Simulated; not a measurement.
Working through vertical spin-state energies of BClH5PSi, SMILES [SiH3]PBCl

Program: an electronic-structure code through its Python package.

Notebook, run cell by cell (the value of a cell's last expression is shown):

```python
import warnings

import dft
from ase import Atoms
```

```python
BASIS_SET = '6-31G*'
FUNCTIONAL = 'R2SCAN0'
```

```python
warnings.simplefilter('ignore', dft.DeckWarning)
```

```python
atoms = Atoms(['Si', 'P', 'B', 'Cl', 'H', 'H', 'H', 'H', 'H'], positions=[
    (-1.2382, -0.1105, 0.6603),
    (0.3849, -1.2571, -0.3018),
    (1.6232, 0.2231, -0.268),
    (1.9969, 1.159, -1.8117),
    (-0.9002, 0.1256, 2.0717),
    (-2.4916, -0.8747, 0.5762),
    (-1.4068, 1.1787, -0.0272),
    (-0.0823, -0.9998, -1.6531),
    (2.114, 0.5556, 0.7536),
])
molecule = dft.Crystal.molecule_from_ase(atoms)
```

```python
calc = molecule.calculation().basis(gaussian=BASIS_SET).functional(FUNCTIONAL)
found = {}
for unpaired in [0, 2]:
    rep = calc.spin('collinear', total=unpaired).run(threads=1).report
    s = unpaired / 2
    found[unpaired] = rep['free_energy_ev']
    print(f'2S+1 = {unpaired + 1}: E = {found[unpaired]:.5f} eV, <S^2> = {abs(rep["mean_field"]["state"]["spin_squared"]):.3f} (pure state {s * (s + 1):.2f})')
lowest = min(found, key=found.get)
for unpaired, e in found.items():
    print(f'multiplicity {unpaired + 1}: {23.060548 * (e - found[lowest]):.1f} kcal/mol above the lowest')
```

    2S+1 = 1: E = -30443.05180 eV, <S^2> = 0.000 (pure state 0.00)
    2S+1 = 3: E = -30439.30813 eV, <S^2> = 2.013 (pure state 2.00)
    multiplicity 1: 0.0 kcal/mol above the lowest
    multiplicity 3: 86.3 kcal/mol above the lowest

In order: multiplicity 1 (+0.00 eV) and multiplicity 3 (+3.74 eV), all at the one geometry.

Notes:
- Total energies depend on the basis set; only differences at equal settings carry meaning.
- The geometry is a force-field or estimated start, not a minimum of this method, and the basis set is short of its limit. All parts are taken at fixed geometry, without zero-point energy.
- Finished in 25 s on 1 thread of Arm Neoverse V1, with other jobs on the host, peak memory 0.35 GiB.

(Lines on the test bed's own set-up are left out of the output.)
